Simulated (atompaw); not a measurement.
# A PAW (atompaw) potential for boron, from input to tests

Task: generate the file, and judge it by its logarithmic derivatives, its ghosts and its cutoff.

Method: atompaw 4.2.0.5, PBE, scalar-relativistic.

### Step 1. Starting point

Typed settings, in words:

```
element                 : boron (B, Z = 5)
type                    : PAW
frozen core             : [He]
valence charge          : 3
reference configuration : 2s2 2p1
partial waves           : 2s (bound): rc 1.60 bohr; 2s channel at 0.1 Ry: rc 3.00 bohr; 2p (bound): rc 3.00 bohr; 2p channel at 0.45 Ry: rc 3.00 bohr; 3d channel at -0.15 Ry: rc 3.00 bohr
local potential         : ultrasoft scheme with l = 3 at 0 Ry, radius 2.05 bohr
core correction         : smooth core density matched at 1.75 bohr
augmentation charge     : besselshape compensation charge, radius 2.20 bohr; PAW radius 3.00 bohr; waves and projectors: custom polynom2 7 10 vanderbiltortho
```

The outer shells as boxes (Hund's rule for the drawing; the calculation is spin-unpolarised):

```
[He] core
2s [↑↓]
2p [↑ ][  ][  ]
```

The nodes and maxima of the atom's own shells, from an earlier all-electron run, set the scale for the radii.

All-electron outer shells of the reference configuration (PBE, scalar-relativistic, ld1.x):

| shell | level (eV) | outermost node (bohr) | outermost maximum (bohr) |
| --- | --- | --- | --- |
| 1s | -180.59 | – | 0.21 |
| 2s | -9.44 | 0.46 | 1.52 |
| 2p | -3.61 | – | 1.57 |

### Step 2. Generating the potential

B.input reads:

```
B 5
GGA-PBE scalarrelativistic loggrid 1500 logderivrange -3 5 201
2 2 0 0 0 0
2 1 1
0 0 0
c
v
v
2
3.00 2.20 2.05 1.75
y
0.1
n
y
0.45
n
y
-0.15
n
custom polynom2 7 10 vanderbiltortho besselshape
3 0 ultrasoft
1.60
3.00
3.00
3.00
3.00
PWSCFOUT
UPFDX 0.0125d0 UPFXMIN -7.d0 UPFZMESH 5.d0
END
```

Started as:

```console
atompaw < B.input > B.log
```

Output in the file B (summary file):

```text
 Completed calculations for B (AE)

 Exchange-correlation type: GGA, Perdew-Burke-Ernzerhof

 Radial integration grid is logarithmic 
 r0 =   1.4561695E-03 h =   7.2808477E-03   n =      1500 rmax =   8.0000000E+01

 Scalar relativistic calculation

 AEatom converged in  22 iterations
   nz     =   5.00
   delta  =       1.504123320293E-17

 All Electron Orbital energies:         
  n  l      occupancy      energy
  1  0      2.0000000E+00 -1.3273129E+01
  2  0      2.0000000E+00 -6.9405349E-01
  2  1      1.0000000E+00 -2.6509610E-01

 Total energy
   Total                    :      -49.20639447742537

 ---
 Completed calculations for B (SC)

 Exchange-correlation type: GGA, Perdew-Burke-Ernzerhof

 Radial integration grid is logarithmic 
 r0 =   1.4561695E-03 h =   7.2808477E-03   n =      1500 rmax =   8.0000000E+01

 Scalar relativistic calculation

 SCatom converged in   1 iterations
   nz     =   5.00
   delta  =       2.629800947846E-17

 Valence Electron Orbital energies:         
  n  l      occupancy      energy
   2  0      2.0000000E+00 -6.9405349E-01
   2  1      1.0000000E+00 -2.6509610E-01

 Total energy
   Total                    :      -49.20639447679446
   Valence                  :      -10.96701809096594

 PAW parameters: 
       lmax =            2
         rc =    3.0197718083114879     
        irc =         1050
   rc_shape =    2.2076476286163795     
    rc_vloc =    2.0525219008609361     
    rc_core =    1.7613036018325827     
   Vloc: Non norm-conserving form with l= 3;e=   0.0000E+00
   Projector type: improved polynomial pseudization + Vanderbilt ortho.
   Bessel compensation charge shape zeroed at   2.2076E+00

 Number of basis functions     5
 No.   n  nodes  l      Energy         Cp coeff         Occ
  1    2    1    0   -0.6940535E+00  0.1226543E+01  0.2000000E+01
  2  999    2    0    0.1000000E+00  0.2371687E+01  0.0000000E+00
  3    2    0    1   -0.2650961E+00  0.1184955E+01  0.1000000E+01
  4  999    1    1    0.4500000E+00 -0.2223741E+01  0.0000000E+00
  5  999    0    2   -0.1500000E+00 -0.8291949E+02  0.0000000E+00

 Eigenvalues of overlap operator (in the basis of projectors):
    1        3.33670484E-01
    2        3.31746887E+00
    3        6.91311897E+02
    4        1.05957581E+03
    5        3.78745816E+03

 Orbital leakage outside PAW augmentation regions
   orb  is_core?  %out_of_sphere
   1 0    T           0.00
   2 0    F          11.38
   2 1    F          23.21

 Summary of PAW energies
   Total valence energy     :    -10.96701960974658
   Smooth energy            :      1.41452087198768
   One center               :    -12.38154048173426
   Smooth kinetic           :      1.49973142993093
   Vloc energy              :     -0.15223566410946
   Smooth exch-corr         :     -1.32886658787407
   One-center xc            :     -6.26948291133631
```

Wall time 0.56 s (1 thread, shared host).

All-electron and pseudo partial waves u(r) = r·R(r), from the program's wave files:

| r (bohr) | 2p AE | 2p PS | 2s AE | 2s PS |
| --- | --- | --- | --- | --- |
| 0.115 | 0.0347 | 0.0015 | -0.2848 | 0.0818 |
| 0.231 | 0.1085 | 0.0061 | -0.2825 | 0.1640 |
| 0.346 | 0.1931 | 0.0137 | -0.1608 | 0.2445 |
| 0.462 | 0.2769 | 0.0246 | 0.0018 | 0.3240 |
| 0.577 | 0.3525 | 0.0384 | 0.1644 | 0.4000 |
| 0.692 | 0.4182 | 0.0555 | 0.3109 | 0.4717 |
| 0.808 | 0.4740 | 0.0759 | 0.4358 | 0.5381 |
| 0.923 | 0.5204 | 0.0994 | 0.5363 | 0.5964 |
| 1.038 | 0.5579 | 0.1260 | 0.6140 | 0.6459 |
| 1.154 | 0.5866 | 0.1559 | 0.6708 | 0.6853 |
| 1.269 | 0.6068 | 0.1883 | 0.7080 | 0.7134 |
| 1.385 | 0.6197 | 0.2234 | 0.7291 | 0.7304 |
| 1.500 | 0.6261 | 0.2600 | 0.7366 | 0.7366 |
| 1.615 | 0.6270 | 0.2979 | 0.7330 | 0.7330 |
| 1.731 | 0.6232 | 0.3363 | 0.7207 | 0.7207 |
| 1.846 | 0.6157 | 0.3735 | 0.7017 | 0.7017 |
| 1.962 | 0.6049 | 0.4088 | 0.6775 | 0.6775 |
| 2.077 | 0.5917 | 0.4401 | 0.6498 | 0.6498 |
| 2.192 | 0.5766 | 0.4662 | 0.6198 | 0.6198 |
| 2.308 | 0.5599 | 0.4857 | 0.5879 | 0.5879 |
| 2.423 | 0.5422 | 0.4972 | 0.5556 | 0.5556 |
| 2.538 | 0.5237 | 0.5003 | 0.5231 | 0.5231 |
| 2.654 | 0.5046 | 0.4950 | 0.4907 | 0.4907 |
| 2.769 | 0.4854 | 0.4828 | 0.4593 | 0.4593 |
| 2.885 | 0.4660 | 0.4658 | 0.4286 | 0.4286 |
| 3.000 | 0.4470 | 0.4470 | 0.3994 | 0.3994 |

### Step 3. Logarithmic derivatives

Taken from the files of the generation run. The phase is arctan(r·u′/u) with u = r·R, unwrapped, with energies in Ry. A pole is an energy at which the radial function vanishes at the test radius. The pseudo phase is shifted by a multiple of π to meet the all-electron one at the reference energy. Levels narrower than the energy grid can be missing from the poles. The last column is the largest difference on the grid between −1 and +1 Ry.

| channel | radius (bohr) | reference (Ry) | poles AE | poles PS | window around the reference with phases within 0.05 rad (Ry) | largest difference near zero (rad) |
| --- | --- | --- | --- | --- | --- | --- |
| s | 3.02 | -0.69 | -0.39, 3.73 | -0.39, 1.39 | below 0.6 | 0.330 |
| p | 3.02 | -0.27 | 0.10, 3.53 | 0.10, 4.25 | below 1.3 | 0.002 |
| d | 3.02 | -0.15 | 2.27 | 4.27 | below 0.5 | 0.306 |

Phases (rad) along the scan:

| E (Ry) | s AE | s PS | d AE | d PS |
| --- | --- | --- | --- | --- |
| -3.00 | 1.360 | 1.342 | 1.389 | 1.395 |
| -2.52 | 1.334 | 1.315 | 1.375 | 1.381 |
| -2.04 | 1.293 | 1.274 | 1.357 | 1.362 |
| -1.56 | 1.212 | 1.193 | 1.332 | 1.336 |
| -1.08 | 0.906 | 0.884 | 1.297 | 1.300 |
| -0.60 | -1.336 | -1.337 | 1.242 | 1.243 |
| -0.12 | -1.701 | -1.702 | 1.142 | 1.142 |
| 0.36 | -1.856 | -1.861 | 0.892 | 0.916 |
| 0.84 | -2.088 | -2.417 | -0.079 | 0.227 |
| 1.32 | -2.844 | -4.665 | -1.161 | -0.839 |
| 1.80 | -4.085 | -4.869 | -1.448 | -1.237 |
| 2.28 | -4.451 | -4.972 | -1.573 | -1.387 |
| 2.76 | -4.586 | -5.073 | -1.663 | -1.464 |
| 3.24 | -4.660 | -5.205 | -1.765 | -1.511 |
| 3.72 | -4.711 | -5.410 | -1.952 | -1.543 |
| 4.20 | -4.755 | -5.761 | -2.677 | -1.568 |
| 4.68 | -4.798 | -6.305 | -4.127 | -1.588 |

### Step 4. Plane-wave convergence, by spherical Bessel functions

This step uses the generator's waves and projectors in a separate script. Basis: spherical Bessel functions vanishing at 20 bohr, q² up to the cutoff; potential fixed at the reference.

All-electron valence levels (Ry): 2s -0.6941, 2p -0.2651. The lowest levels of each channel (Ry) by cutoff; the last column sums, over occupied levels, occupation times the distance from the level at 400 Ry. A positive value at high cutoff is not a bound level.

```
cutoff (Ry)     s #1     p #1     d #1    f #1  Σ f·Δε (mRy)
          8  -0.6915  -0.2610   0.0313  0.1129           9.3
         10  -0.6923  -0.2632  -0.0420  0.1129           5.5
         12  -0.6931  -0.2633  -0.0629  0.1129           3.7
         18  -0.6940  -0.2647  -0.0664  0.1129           0.6
         21  -0.6940  -0.2647  -0.0677  0.1129           0.4
         25  -0.6940  -0.2648  -0.0680  0.1129           0.3
        400  -0.6940  -0.2651  -0.0691  0.1129           0.0
```

The sum stays within 10 mRy from 8 Ry and within 1 mRy from 18 Ry. The sum leaves out empty levels, which can need more. Ghost test: ghost state, bound below the all-electron valence or empty levels of the same l: d at -0.94 eV.

### Step 5. Outcome

| quantity | value |
| --- | --- |
| cutoffs for 10 and 1 mRy, occupied levels | 8 Ry and 18 Ry |
| bound ghosts | d at -0.94 eV |
| largest phase difference near zero energy, channels read | 0.330 rad |
| lowest eigenvalue of the overlap (Bessel basis) | 0.206 (s) |
| share of valence orbitals outside the PAW sphere | 2s 11 %, 2p 23 % |
| UPF file | written |

**Reading.** It has a bound ghost (d), a state that the atom doesn't have, and that rules the file out. The potential is soft on the atom at that tolerance: the looser tolerance needs 8 Ry. The slowest occupied level is 2p: taken alone it needs 15 Ry to come within 1 mRy, against 12 Ry for 2s. Near zero energy the largest phase difference among the channels read is 0.33 rad, in the s channel. In the s channel the atom's pole at 3.73 Ry sits lower, at 1.39 Ry, in the pseudo curve. All of this concerns the isolated atom, not yet a solid.
